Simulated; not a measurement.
# ScTc3 on several prototypes: ranking of structure types by relaxed energy

Aim: a ranking of structure types by relaxed energy, for ScTc3 on several prototypes, run from a script.

All numbers are computed with an electronic-structure code through its Python package. Level of theory: DFT r2SCAN, plane waves, PAW.

## 1. The structure

ScTc3 Fm-3m: Symmetry: Fm-3m, No. 225, cubic system. The conventional cell has a = 6.250 Å, b = 6.250 Å, c = 6.250 Å, α = 90.00°, β = 90.00°, γ = 90.00°. Sc (site symmetry m-3m) is surrounded by 8 Tc at 2.71 Å. Around Tc (site symmetry m-3m) lie 8 Tc at 2.71 Å. Tc (site symmetry -43m) is surrounded by 4 Sc at 2.71 Å and 4 Tc at 2.71 Å.

ScTc3 Pm-3m: The structure is cubic, space group Pm-3m (No. 221). The conventional cell has a = 4.300 Å, b = 4.300 Å, c = 4.300 Å, α = 90.00°, β = 90.00°, γ = 90.00°. Sc (site symmetry m-3m) has 6 Tc at 2.15 Å as nearest neighbours. Tc (site symmetry 4/mmm) is surrounded by 2 Sc at 2.15 Å.

No structure file is read: the coordinates are typed or built in the script.

## 2. The code

File run_prototypes.py:

```python
"""Structural preference of ScTc3 among simple prototypes."""

import warnings

import dft as az
import numpy as np
import spglib


def fe3al(A, B, a):
    return (
        az.Lattice.fcc(a)
        .space_group(225)
        .atom(A, (0, 0, 0))
        .atom(B, (0.5, 0.5, 0.5))
        .atom(B, (0.25, 0.25, 0.25))
        .primitive()
    )


def reo3(A, B, a):
    return (
        az.Lattice.cubic(a)
        .space_group(221)
        .atom(A, (0, 0, 0))
        .atom(B, (0.5, 0, 0))
    )


def cu3au(A, B, a):
    return (
        az.Lattice.cubic(a)
        .space_group(221)
        .atom(A, (0, 0, 0))
        .atom(B, (0, 0.5, 0.5))
    )


def ground_state(name, crystal):
    calc = (
        crystal.calculation()
        .functional("r2SCAN")
        .basis(28 * az.Ry)
        .kpoints(spacing=0.26)
        .occupations("fermi_dirac", width=0.1)
        .stress()
        .band_table()
    )
    calc = calc.relax(force_tolerance=0.02, max_steps=60, cell=True)
    return calc.run(threads=1, pin="off")

def relaxed_twice(name, crystal):
    # the second pass draws mesh and plane waves anew for the relaxed cell
    first = ground_state(name, crystal)
    again = az.Crystal(lattice=az.Lattice.of(first.lattice.cell_ang))
    for site in first.report["lattice"]["sites"]:
        again = again.atom(site["symbol"], site["position_frac"])
    return ground_state(name, again)


def volume_per_atom(outcome):
    return abs(np.linalg.det(outcome.lattice.cell_ang)) / len(outcome.lattice.sites)


def pressure_gpa(outcome):
    return float(np.trace(outcome.report["stress_gpa"]) / 3)


def space_group(outcome):
    sites = outcome.report["lattice"]["sites"]
    kinds = sorted({site["symbol"] for site in sites})
    cell = (outcome.lattice.cell_ang, [site["position_frac"] for site in sites], [kinds.index(site["symbol"]) for site in sites])
    return spglib.get_spacegroup(cell, symprec=0.01)

# a is a first guess in angstrom
warnings.simplefilter("ignore", az.DeckWarning)

phases = {}
phases["Fe3Al"] = fe3al("Sc", "Tc", 6.25)
phases["ReO3"] = reo3("Sc", "Tc", 4.3)
phases["Cu3Au"] = cu3au("Sc", "Tc", 3.94)

done = {}
for name, crystal in phases.items():
    try:
        done[name] = relaxed_twice(name, crystal)
    except az.NonConvergedError as error:
        print(name, "did not converge:", str(error)[:120])

energy = {name: o.report["energy_sigma0_ev"] / len(o.lattice.sites) for name, o in done.items()}
lowest = min(energy.values())
rows = [(name, len(o.lattice.sites), 1000 * (energy[name] - lowest), volume_per_atom(o), pressure_gpa(o), space_group(o)) for name, o in done.items()]
rows.sort(key=lambda row: row[2])
print("     phase       atoms  dE (meV/atom)  V (A^3/atom)     P (GPa)  space group")
for row in rows:
    print(f"{str(row[0]):>10}  {row[1]:10d}  {row[2]:13.1f}  {row[3]:12.3f}  {row[4]:10.2f}  {str(row[5]):>11}")
print("lowest in energy:", rows[0][0])
```

## 3. The input behind the calls

The package turns the script's settings into the engine's input (first run):

```yaml
crystal:
  lattice:
    bravais: fcc
    a: 6.25
  space_group: 225
  atoms:
    - { symbol: Sc, position: [0.0, 0.0, 0.0] }
    - { symbol: Tc, position: [0.5, 0.5, 0.5] }
    - { symbol: Tc, position: [0.25, 0.25, 0.25] }
  reduce_to_primitive: true
basis:
  ecutwfc: 380.959407443832
kpoints:
  mp_grid:
    kspacing: 0.26
hamiltonian:
  xc: r2scan
scf:
  occupations:
    method: fermi_dirac
    width: 0.1
relax:
  f_tol: 0.02
  max_steps: 60
  cell: {}
output:
  stress: true
  eigenvalues: true
```

## 4. Running it

Command:

```
$ python run_prototypes.py
```

The log of the run:

```text
     phase       atoms  dE (meV/atom)  V (A^3/atom)     P (GPa)  space group
     Fe3Al           4            0.0        15.196       -0.02  Fm-3m (225)
     Cu3Au           4          372.1        15.571        0.02  Pm-3m (221)
      ReO3           4         3178.4        23.655        0.00  Pm-3m (221)
lowest in energy: Fe3Al
```

Run time: 3.3 min. Hardware: 1 thread of Arm Neoverse V1, shared host; peak memory 0.58 GiB.

Lines on the test bed's own set-up are left out of the output.

## 5. What each run gave

One row for each of the 6 runs:

| run | space group at the end | energy from run 2 (meV/atom) | final volume (Å³/atom) | pressure (GPa) | SCF cycles in all | CPU time (s) |
| --- | --- | --- | --- | --- | --- | --- |
| 1 | Fm-3m | 0.00 | 15.20 | -0.02 | 50 | 33 |
| 2 | Fm-3m | 0.00 | 15.20 | -0.02 | 13 | 8.9 |
| 3 | Pm-3m | 3178.39 | 23.66 | 0.00 | 86 | 86 |
| 4 | Pm-3m | 3178.39 | 23.66 | 0.00 | 14 | 15 |
| 5 | Pm-3m | 372.11 | 15.57 | 0.02 | 56 | 44 |
| 6 | Pm-3m | 372.11 | 15.57 | 0.02 | 12 | 9.3 |

Energies are extrapolated to zero smearing width, as in the script. 

## 6. How the relaxation of run 1 went

Step by step:

| step | energy from step 1 (eV/cell) | largest force component (eV/Å) | pressure (GPa) | volume (Å³) |
| --- | --- | --- | --- | --- |
| 1 | 0.0000 | 0.0000 | -0.92 | 61.04 |
| 2 | -0.0276 | 0.0000 | 2.03 | 60.42 |
| 3 | -0.0099 | 0.0000 | 0.00 | 60.84 |
| 4 | -0.0026 | 0.0000 | -0.21 | 60.84 |
| 5 | -0.0048 | 0.0000 | -0.02 | 60.80 |
| 6 | -0.0003 | 0.0000 | -0.06 | 60.80 |
| 7 | -0.0009 | 0.0000 | 0.00 | 60.78 |
| 8 | 0.0051 | 0.0000 | -0.02 | 60.78 |

Step 1 is the start. Steps 4, 6, 8 each repeat the geometry before them on a plane-wave basis chosen anew, so the energy can jump there without any move. Step 2 was tried and not accepted. The walk judges its steps with a correction for the finite basis (Pulay term) that this column leaves out, so accepted steps can climb here and lower ones be refused. The cutoff lies under the recommended one, as the log warns, so the cell and pressures carry a basis error.

Lengths and angles in the start's conventional setting:

|  | before | after | change |
| --- | --- | --- | --- |
| a (Å) | 6.250 | 6.241 | -0.1 % |
| b (Å) | 6.250 | 6.241 | -0.1 % |
| c (Å) | 6.250 | 6.241 | -0.1 % |
| volume (Å³/atom) | 15.26 | 15.20 | -0.4 % |
| shortest distance (Å) | 2.706 | 2.703 | -0.1 % |
| space group (0.01 Å) | Fm-3m | Fm-3m | same |

The run keeps the 48 symmetry operations of the start, so it could not have lowered the symmetry.

## 7. The relaxation of run 2, step by step

The steps of the relaxation:

| step | energy from step 1 (eV/cell) | largest force component (eV/Å) | pressure (GPa) | volume (Å³) |
| --- | --- | --- | --- | --- |
| 1 | 0.0000 | 0.0000 | -0.02 | 60.78 |
| 2 | 0.0000 | 0.0000 | -0.02 | 60.78 |

Step 1 is the start. Step 2 repeats the geometry before it on a plane-wave basis chosen anew for that cell, so its energy need not be comparable with the rows above. The cutoff lies under the recommended one, as the log warns, so the cell and pressures carry a basis error.

Lengths and angles in the start's conventional setting:

|  | before | after | change |
| --- | --- | --- | --- |
| a (Å) | 6.241 | 6.241 | 0.0 % |
| b (Å) | 6.241 | 6.241 | 0.0 % |
| c (Å) | 6.241 | 6.241 | 0.0 % |
| volume (Å³/atom) | 15.20 | 15.20 | 0.0 % |
| shortest distance (Å) | 2.703 | 2.703 | 0.0 % |
| space group (0.01 Å) | Fm-3m | Fm-3m | same |

Forces and stress were held to the start's 48 operations: a distortion of lower symmetry was not tested.

## 8. Results

```
                                  quantity                 value
                             runs compared                     6
ScTc3 (run 1): relaxed volume, space group  15.20 Å³/atom, Fm-3m
ScTc3 (run 2): relaxed volume, space group  15.20 Å³/atom, Fm-3m
ScTc3 (run 3): relaxed volume, space group  23.66 Å³/atom, Pm-3m
ScTc3 (run 4): relaxed volume, space group  23.66 Å³/atom, Pm-3m
ScTc3 (run 5): relaxed volume, space group  15.57 Å³/atom, Pm-3m
ScTc3 (run 6): relaxed volume, space group  15.57 Å³/atom, Pm-3m
```

**Reading.** Runs 1, 2, 3, 4, 5, 6: each has a cutoff under the recommended one, so what rests on them isn't a property of the system. Some of these runs are in doubt, as said. In CPU time, run 3 cost about 9.6 times as much as run 2. Notes:
- The cutoff lies under the one recommended for these potentials.
- The run is spin-unpolarised.
- Under the recommended cutoff a pressure can be off by several GPa, even in sign.
- For the metals among these cells the mesh is coarse, so their volumes and pressures are rough.
- Pressure is positive in compression.
- The cells are built on prototypes, so they need not be phases found in nature. Rows bear the name of their start, and a relaxation keeps or raises the symmetry. Differences under about 40 meV an atom lie within the error of mesh and functional.
